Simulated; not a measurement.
# RuS2: magnetic states, part 3 of 4

This session on RuS2 sets out to find which magnetic order is lowest.

DFT PBE, scalar-relativistic, plane waves, PAW for the base; runs at other levels say so in their headings and inputs.

### 6 Start: antiferromagnetic, doubled cell, propagation vector (0, 0, 1/2), with U = 4 eV

input.yaml reads:

```yaml
crystal:
  lattice:
    - [3.4375932958, 0.0, 0.0]
    - [-1.7187966479, 2.977043122, 0.0]
    - [0.0, 0.0, 10.3045877504]
  atoms:
    - { symbol: Ru, position: [0.0, 1.0, 0.0], spin: 2.0 }
    - { symbol: S, position: [0.3333333333, 0.6666666667, 0.126867494] }
    - { symbol: S, position: [0.6666666667, 0.3333333333, 0.373132506] }
    - { symbol: Ru, position: [0.0, 1.0, 0.5], spin: -2.0 }
    - { symbol: S, position: [0.3333333333, 0.6666666667, 0.626867494] }
    - { symbol: S, position: [0.6666666667, 0.3333333333, 0.873132506] }
basis:
  ecutwfc: 420
kpoints:
  mp_grid: { grid: [12, 12, 4] }
hamiltonian:
  xc: pbe
  hubbard: { sites: [{ species: Ru, l: d, u_eff: 4.0 }] }
scf:
  occupations: { method: gaussian, width: 0.05 }
output:
  forces: true
  stress: true
  eigenvalues: true
  populations: true
magnetization:
  spin_polarized: true
```

Run with:

```console
dft run input.yaml --threads 1 --pin off --max-ram 2560MiB --backend cpu --events-out ev --progress --plain --runs-dir out
```

Standard output:

```text
Warning: RAYON_NUM_THREADS=1 ignored (pool sized by the plan → 1); use --threads N
Ru: projections on atomic orbitals take those of the free atom [Ar 3d10] 4s2 4p6 4d7 5s1, of charge +0.00 (hamiltonian.pseudopotentials.projection_atoms); the dataset's partial waves leave at most 8.1e-6 of an orbital's norm unspanned inside its sphere
S: projections on atomic orbitals take those of the free atom [Ne] 3s2 3p4, of charge +0.00 (hamiltonian.pseudopotentials.projection_atoms); the dataset's partial waves leave at most 1.6e-7 of an orbital's norm unspanned inside its sphere
Engine: dft, x86_64-unknown-linux-gnu
Pseudopotentials: kind: paw
Pseudopotential: Ru, paw, valence charge 16, recommended cutoff 420 eV (normal), Ru.paw
Pseudopotential: S, paw, valence charge 6, recommended cutoff 420 eV (normal), S.paw
Functional definition: PBE
  parameter kappa = 0.804
  parameter beta = 0.06672455060314922
  exchange = pbe_x(kappa = kappa, mu = beta*pi^2/3)
  correlation = pbe_c(beta = beta)
Crystal: 6 atoms, lattice volume = 105.456 Å³
Basis set: ecut = 420 eV, 2039 PW (Γ), exchange–correlation on 48×48×144 points (8 copies of the dense FFT grid, shifted against one another)
Bands: 36, of which v1, the nominal top of the filled ones, is band 28 counted from 1 (27 counted from 0)
Symmetry: 12 space group operations
Space group: P-3m1 (ITA 164), of the structure as read, at distance tolerance 4.7e-5 Å
Magnetic group: BNS 164.90 (UNI 1320), of the structure as read, at distance tolerance 4.7e-5 Å
k-points: 69 of 576
Non-local potential: Ru, projectors of the file, l = 0: 3, l = 1: 2, l = 2: 2, l = 3: 1
Non-local potential: S, projectors of the file, l = 0: 2, l = 1: 2, l = 2: 2
PAW form: soft (Blöchl's): semilocal exchange-correlation on the pseudo side does not see the compensation charge
PAW one-centre angular grid: Ru, 590 points (default); XC on 64 Gauss nodes
PAW one-centre angular grid: S, 110 points (default); XC on 64 Gauss nodes
Initial density: superposition of atomic densities (chi_scale 0.1, normalization cell)
Starting moments: Σ|m| = 4 μB on 2 of 6 sites
Starting magnetic order: antiferromagnet; a translation exchanges its spin sublattices: spin-degenerate at every k-point
Initial wavefunctions: pseudopotential atomic-orbital guess
Functional: x = pbe(κ = 0.804, μ = 0.2195149727645171), c = pbe(β = 0.06672455060314922)
SCF iter   1: F=—  HF=-15360.292447 eV  |F-HF|=—  |Δ(HF+E_count)|=         —  Δρ=4.88e-2 (↑4.88e-2 ↓4.88e-2)  dr2=1.10e1  dr2_m=4.27e-1  M=0.000 μB ∫|m|=4.131 μB  β_m=0.30  ethr=3.10e-3  ⟨swp⟩=6.8  Hψ=10621  notcnv=0  defer=2
preconditioner: auto → Kerker (q_TF=auto, 2.455 Å⁻¹)  [metal: Δε(μ)=0.034 eV  Ē_g=8.781 eV  σ=0.050 eV  W_gap=0.35  n_scr=38 (ndim 8)  ℏωp=22.9 eV  f_vac=0.000  D(μ)=2.43/eV (n_scr^D=6)]
spin=Collinear: Kerker preconditioning applied to the charge; magnetization (m = ρ↑ − ρ↓) channel mixes plain (no charge-response kernel on spin).
SCF iter   2: F=—  HF=-15359.139519 eV  |F-HF|=—  |Δ(HF+E_count)|=    1.15e0  Δρ=2.68e-2 (↑2.68e-2 ↓2.68e-2)  dr2=1.74e0  dr2_m=2.58e-1  M=0.000 μB ∫|m|=3.829 μB  β_m=0.30  ethr=3.10e-3  ⟨swp⟩=3.0  Hψ=4912  notcnv=0  defer=138
SCF iter   3: F=—  HF=-15359.124817 eV  |F-HF|=—  |Δ(HF+E_count)|=   1.47e-2  Δρ=1.81e-2 (↑1.81e-2 ↓1.81e-2)  dr2=3.47e-1  dr2_m=2.15e-1  M=0.000 μB ∫|m|=3.513 μB  β_m=0.30  ethr=3.10e-3  ⟨swp⟩=2.4  Hψ=3986  notcnv=0  defer=138
SCF iter   4: F=—  HF=-15359.385582 eV  |F-HF|=—  |Δ(HF+E_count)|=   2.61e-1  Δρ=1.64e-2 (↑1.64e-2 ↓1.64e-2)  dr2=9.63e-1  dr2_m=1.11e-1  M=0.000 μB ∫|m|=3.702 μB  β_m=1.00  ethr=6.20e-4  ⟨swp⟩=3.0  Hψ=5384  notcnv=0  defer=138
SCF iter   5: F=—  HF=-15359.370645 eV  |F-HF|=—  |Δ(HF+E_count)|=   1.49e-2  Δρ=4.81e-3 (↑4.81e-3 ↓4.81e-3)  dr2=1.65e-2  dr2_m=1.84e-2  M=0.000 μB ∫|m|=3.530 μB  β_m=0.30  ethr=6.20e-4  ⟨swp⟩=2.4  Hψ=4741  notcnv=0  defer=138
SCF iter   6: F=—  HF=-15359.438922 eV  |F-HF|=—  |Δ(HF+E_count)|=   6.83e-2  Δρ=4.42e-3 (↑4.42e-3 ↓4.42e-3)  dr2=1.21e-2  dr2_m=1.59e-2  M=0.000 μB ∫|m|=3.523 μB  β_m=0.30  ethr=2.95e-5  ⟨swp⟩=2.0  Hψ=5166  notcnv=0  defer=138
Mixer restart at iter 6: flushing history
spin-set hold released at iteration 6 (site moments contracting): the magnetisation degrees of freedom join the quasi-Newton model from the next iteration; the mixer history was flushed
SCF iter   7: F=—  HF=-15359.486284 eV  |F-HF|=—  |Δ(HF+E_count)|=   4.74e-2  Δρ=4.58e-3 (↑4.58e-3 ↓4.58e-3)  dr2=4.14e-3  dr2_m=1.83e-2  M=0.000 μB ∫|m|=3.477 μB  β_m=0.65  ethr=2.15e-5  ⟨swp⟩=2.1  Hψ=2705  notcnv=0  defer=138
SCF iter   8: F=—  HF=-15359.577182 eV  |F-HF|=—  |Δ(HF+E_count)|=   9.09e-2  Δρ=3.98e-3 (↑3.98e-3 ↓3.98e-3)  dr2=5.04e-3  dr2_m=1.18e-2  M=0.000 μB ∫|m|=3.417 μB  β_m=0.64  ethr=7.39e-6  ⟨swp⟩=2.0  Hψ=4604  notcnv=0  defer=138
SCF iter   9: F=—  HF=-15359.630265 eV  |F-HF|=—  |Δ(HF+E_count)|=   5.31e-2  Δρ=1.72e-3 (↑1.72e-3 ↓1.72e-3)  dr2=4.75e-3  dr2_m=1.47e-3  M=0.000 μB ∫|m|=3.381 μB  β_m=0.91  ethr=7.39e-6  ⟨swp⟩=2.0  Hψ=5120  notcnv=0  defer=138
SCF iter  10: F=—  HF=-15359.636997 eV  |F-HF|=—  |Δ(HF+E_count)|=   6.73e-3  Δρ=8.57e-4 (↑8.57e-4 ↓8.57e-4)  dr2=1.01e-3  dr2_m=3.60e-4  M=0.000 μB ∫|m|=3.398 μB  β_m=0.96  ethr=7.39e-6  ⟨swp⟩=2.0  Hψ=4202  notcnv=0  defer=138
SCF iter  11: F=—  HF=-15359.640993 eV  |F-HF|=—  |Δ(HF+E_count)|=   4.00e-3  Δρ=5.17e-4 (↑5.17e-4 ↓5.17e-4)  dr2=6.50e-4  dr2_m=1.67e-4  M=0.000 μB ∫|m|=3.439 μB  β_m=0.98  ethr=1.80e-6  ⟨swp⟩=2.0  Hψ=4310  notcnv=0  defer=138
SCF iter  12: F=—  HF=-15359.641437 eV  |F-HF|=—  |Δ(HF+E_count)|=   4.44e-4  Δρ=1.37e-4 (↑1.37e-4 ↓1.37e-4)  dr2=3.61e-5  dr2_m=1.22e-5  M=0.000 μB ∫|m|=3.458 μB  β_m=0.99  ethr=1.16e-6  ⟨swp⟩=2.0  Hψ=4097  notcnv=0  defer=138
SCF iter  13: F=—  HF=-15359.641469 eV  |F-HF|=—  |Δ(HF+E_count)|=   3.16e-5  Δρ=4.06e-5 (↑4.06e-5 ↓4.06e-5)  dr2=2.67e-6  dr2_m=1.15e-6  M=0.000 μB ∫|m|=3.460 μB  β_m=0.99  ethr=6.44e-8  ⟨swp⟩=2.0  Hψ=4311  notcnv=0  defer=138
SCF iter  14: F=—  HF=-15359.641473 eV  |F-HF|=—  |Δ(HF+E_count)|=   3.89e-6  Δρ=1.70e-5 (↑1.70e-5 ↓1.70e-5)  dr2=7.75e-7  dr2_m=1.09e-7  M=0.000 μB ∫|m|=3.459 μB  β_m=1.00  ethr=4.77e-9  ⟨swp⟩=2.0  Hψ=4288  notcnv=0  defer=138
iter 15 did not close the SCF: its close was put off for a magnetic moment that had not settled (scf_convergence_deferred on its scf_iter line)
SCF iter  15: F=-15359.641473 eV  HF=-15359.641473 eV  |F-HF|=4.85e-8  |Δ(HF+E_count)|=   4.49e-7  Δρ=5.78e-6 (↑5.78e-6 ↓5.78e-6)  dr2=3.65e-8  dr2_m=1.59e-8  M=0.000 μB ∫|m|=3.460 μB  β_m=1.00  ethr=1.79e-10  ⟨swp⟩=9.5  Hψ=13142  notcnv=0
SCF iter  16: F=-15359.641473 eV  HF=-15359.641473 eV  |F-HF|=8.33e-9  |Δ(HF+E_count)|=   1.25e-7  Δρ=2.20e-6 (↑2.20e-6 ↓2.20e-6)  dr2=4.99e-9  dr2_m=2.20e-9  M=0.000 μB ∫|m|=3.460 μB  ethr=6.52e-11  ⟨swp⟩=2.0  Hψ=8948  notcnv=0
SCF 1 converged in 16 iterations: F = -15359.641473 eV  dr2 = 4.99e-9
Symmetry: 4 space group operations
k-points: 164 of 576
Initial density: read from a saved state, or passed on in memory by an earlier SCF of this step, an earlier step, the calling program or the single point that the run made first
Starting moments: Σ|m| = 4 μB on 2 of 6 sites; this step starts from the density that it was given
Initial wavefunctions: those read from a saved state, or passed on in memory by an earlier step or the calling program
the translation (0, 0, 0.5) carries every atom to within crystal.symmetry.tolerance of an atom of its element with the starting moment reversed, but both spin channels are solved: the run starts from a saved state that isn't shown to keep it, or this solve from the single point that its walk made first
iter 1 solved again at ethr=8.90e-12 eV; its pass at ethr=1.79e-6 eV (dr2=4.98e-9 eV) is discarded
SCF iter   1: F=—  HF=-15359.641473 eV  |F-HF|=—  |Δ(HF+E_count)|=         —  Δρ=2.20e-6 (↑2.20e-6 ↓2.20e-6)  dr2=4.98e-9  dr2_m=2.21e-9  M=-0.000 μB ∫|m|=3.460 μB  ethr=8.90e-12  ⟨swp⟩=1.0  Hψ=54909  notcnv=0
preconditioner: auto → Resta (q_TF=auto, 2.455 Å⁻¹)  ε∞=8.1  [insulator: Δε(μ)=0.077 eV  Ē_g=8.604 eV  σ=0.050 eV  W_gap=0.68  n_scr=38 (ndim 8)  ℏωp=22.9 eV  f_vac=0.007  D(μ)=1.82/eV (n_scr^D=4)  ε∞_Penn≈8.1]
spin=Collinear: Resta preconditioning applied to the charge; magnetization (m = ρ↑ − ρ↓) channel mixes plain (no charge-response kernel on spin).
SCF iter   2: F=-15359.641473 eV  HF=-15359.641473 eV  |F-HF|=6.22e-10  |Δ(HF+E_count)|=   1.27e-8  Δρ=1.22e-6 (↑1.22e-6 ↓1.22e-6)  dr2=3.55e-9  dr2_m=9.93e-10  M=0.000 μB ∫|m|=3.460 μB  ethr=8.90e-12  ⟨swp⟩=1.0  Hψ=46766  notcnv=0
SCF 2 converged in 2 iterations: F = -15359.641473 eV  dr2 = 3.55e-9
SCF converged after 16 iterations
Magnetization: 0.0000 μB (28.0000 up, 28.0000 down)
Absolute magnetization: 3.4592 μB (∫|ρ↑−ρ↓|, with the PAW one-centre terms)
Spin contamination: 1.7195 ħ² per cell (⟨S²⟩ above its minimum at these occupations)
Per-site moments (μB) at R_I (Å): [(1.1829073062862183, 0.980335927748116), (0.11228387609760405, 0.980335927748116), (-0.11228387609760397, 0.9803359277481161), (-1.1829073062862183, 0.980335927748116), (-0.11228387609760404, 0.980335927748116), (0.11228387609760394, 0.980335927748116)]
Free energy (F): -15359.641473 eV
Harris-Foulkes:  -15359.641473 eV  (|F-HF|=8.33e-9)
Internal energy: -15359.639195 eV  (E = F + TS)
E sigma→0 (E₀):  -15359.640334 eV
Entropy (-TS):   -0.002278 eV (-0.380 meV/atom)
Fermi energy:    10.629723 eV
--- Per-component energies (eV) ---
  E_band       = -435.035943
  E_kinetic    = 1455.169754
  E_local      = -5183.608957  (includes V_loc(G=0)·N_el)
  E_nonlocal   = 805.016582
  E_hartree    = 1897.221571
  E_xc         = -767.659971
  E_vxc        = -825.757613  (∫ρ·V_xc dr)
  E_hubbard    = 6.395929  (on-site DFT+U / exact-exchange correction)
  E_vhub       = -15.131941  (the Hubbard potential's part of the band-sum identity)
  E_paw        = -9324.277765  (= ΣΔE_a)
  E_vpaw       = -465.167002  (= ΣTr[D̂ρ^β])
  E_aug_tail   = -0.000361  (compensation charges beyond the density's cutoff)
  E_ewald      = -4247.895978
  E_smearing   = -0.002278  (= −TS)
  E_closure    = -0.000000  (closes the sum)
  Σ components = -15359.641473   (vs F -15359.641473, Δ=0.00e0)
--- Forces (eV/Å), atoms counted from 1 ---
  atom   1  Ru     0.00000000     0.00000000     0.00000000
  atom   2  S      0.00000000    -0.00000000     0.57349450
  atom   3  S     -0.00000000     0.00000000    -0.57349450
  atom   4  Ru     0.00000000     0.00000000     0.00000000
  atom   5  S      0.00000000    -0.00000000     0.57349450
  atom   6  S     -0.00000000     0.00000000    -0.57349450
  max |Σ_I F_I| component: 1.11e-16 eV/Å
--- Stress (GPa, compression-positive) ---
        3.720179      -0.000000      -0.000000
       -0.000000       3.720179       0.000000
        0.000000       0.000000       5.619782
  P = ⅓ Tr σ = 4.3534 GPa (43.534 kbar)
--- Band table (eV; the first three rows and the last of 138) ---
  k-point 0 ↑: bands = ["-62.8134", "-61.8403", "-33.0874", "-33.0874", "-32.3448", "-31.8855", "-31.8855", "-31.6688", "-4.1014", "-3.5123", "-2.6245", "-1.5993", "3.5456", "4.5158", "4.5158", "5.0877", "5.7887", "5.7887", "6.6839", "6.6839", "7.8201", "8.9619", "9.4082", "9.4082", "9.7848", "9.7848", "10.1616", "10.1616", "10.4046", "10.8431", "13.1248", "13.1248", "14.0075", "14.0075", "15.9131", "16.8874"]
  k-point 1 ↑: bands = ["-62.8134", "-61.8403", "-33.0874", "-33.0874", "-32.3448", "-31.8855", "-31.8855", "-31.6688", "-4.0508", "-3.6412", "-2.4352", "-1.7288", "3.7149", "4.5159", "4.5159", "4.8391", "5.7883", "5.7883", "6.6839", "6.6839", "8.0527", "8.8718", "9.4047", "9.4047", "9.8244", "9.8244", "10.1162", "10.1162", "10.4202", "10.7583", "13.1917", "13.1917", "13.9373", "13.9373", "16.0029", "16.6746"]
  k-point 2 ↑: bands = ["-62.8134", "-61.8403", "-33.0874", "-33.0874", "-32.3448", "-31.8855", "-31.8855", "-31.6688", "-3.9567", "-3.7966", "-2.1285", "-1.9925", "3.9954", "4.4904", "4.5160", "4.5160", "5.7880", "5.7880", "6.6839", "6.6839", "8.3764", "8.6805", "9.4014", "9.4014", "9.8814", "9.8814", "10.0533", "10.0533", "10.4479", "10.6603", "13.2730", "13.2730", "13.8525", "13.8525", "16.2272", "16.3432"]
  k-point 68 ↓: bands = ["-62.8074", "-61.8347", "-33.1374", "-33.1374", "-32.3314", "-31.9374", "-31.9374", "-31.6549", "-2.2033", "-2.2033", "-1.9843", "-1.9843", "4.2722", "4.2722", "5.3038", "5.3089", "5.3089", "5.5678", "6.5055", "6.5055", "7.2274", "7.2274", "7.4156", "7.6690", "7.8135", "8.3946", "8.9568", "8.9568", "11.1285", "11.1285", "12.7468", "12.7468", "13.1159", "13.1159", "17.6876", "17.8583"]
Occupation matrices written to <dir>
--- Löwdin populations: 6 sites ---
  site symbol       q [e]    m [muB]
     0     Ru     15.5454     1.3524
     1      S      6.1397     0.1804
     2      S      6.1397    -0.1804
     3     Ru     15.5454    -1.3524
     4      S      6.1397    -0.1804
     5      S      6.1397     0.1804
  spilling = 0.006256 (of n_electrons = 56.000000)
```

Run time: 2.6 min. Hardware: 1 thread of Intel Xeon at 2.50GHz (Skylake/Cascade Lake), shared host; peak memory 1.2 GiB.

Read-out: -2559.9401 eV/atom at zero smearing, pressure 4.35 GPa, largest force 0.573 eV/Å and no gap on the mesh. Site moments in spheres: Ru +1.18, S +0.11 (×2), S -0.11 (×2), Ru -1.18 μB; cell moment 0.00 μB. The log warns that the count of filled bands differs between k-points.

### 7 The magnetic starts in order of energy with U = 4 eV

All runs keep the base geometry. A propagation vector, in units of the reciprocal vectors, doubles the cell. Energies are extrapolated to zero smearing. The moments by site are integrated in spheres around the atoms, sized by the neighbour distance.

| start | ends | energy above the lowest (meV/atom) | site moments (μB) | gap on the mesh (eV) | pressure (GPa) | CPU time |
| --- | --- | --- | --- | --- | --- | --- |
| antiferromagnetic, doubled cell, propagation vector (0, 0, 1/2) | antiferromagnetic | 0.00 | Ru +1.18, S +0.11 (×2), S -0.11 (×2), Ru -1.18 | metal | 4.4 | 2.6 min |
| no spin | non-magnetic (imposed) | 38.9 | none | metal | -1.5 | 25 s |

Stopped at the time limit and not shown: ferromagnetic.

[end of part 3 of 4]
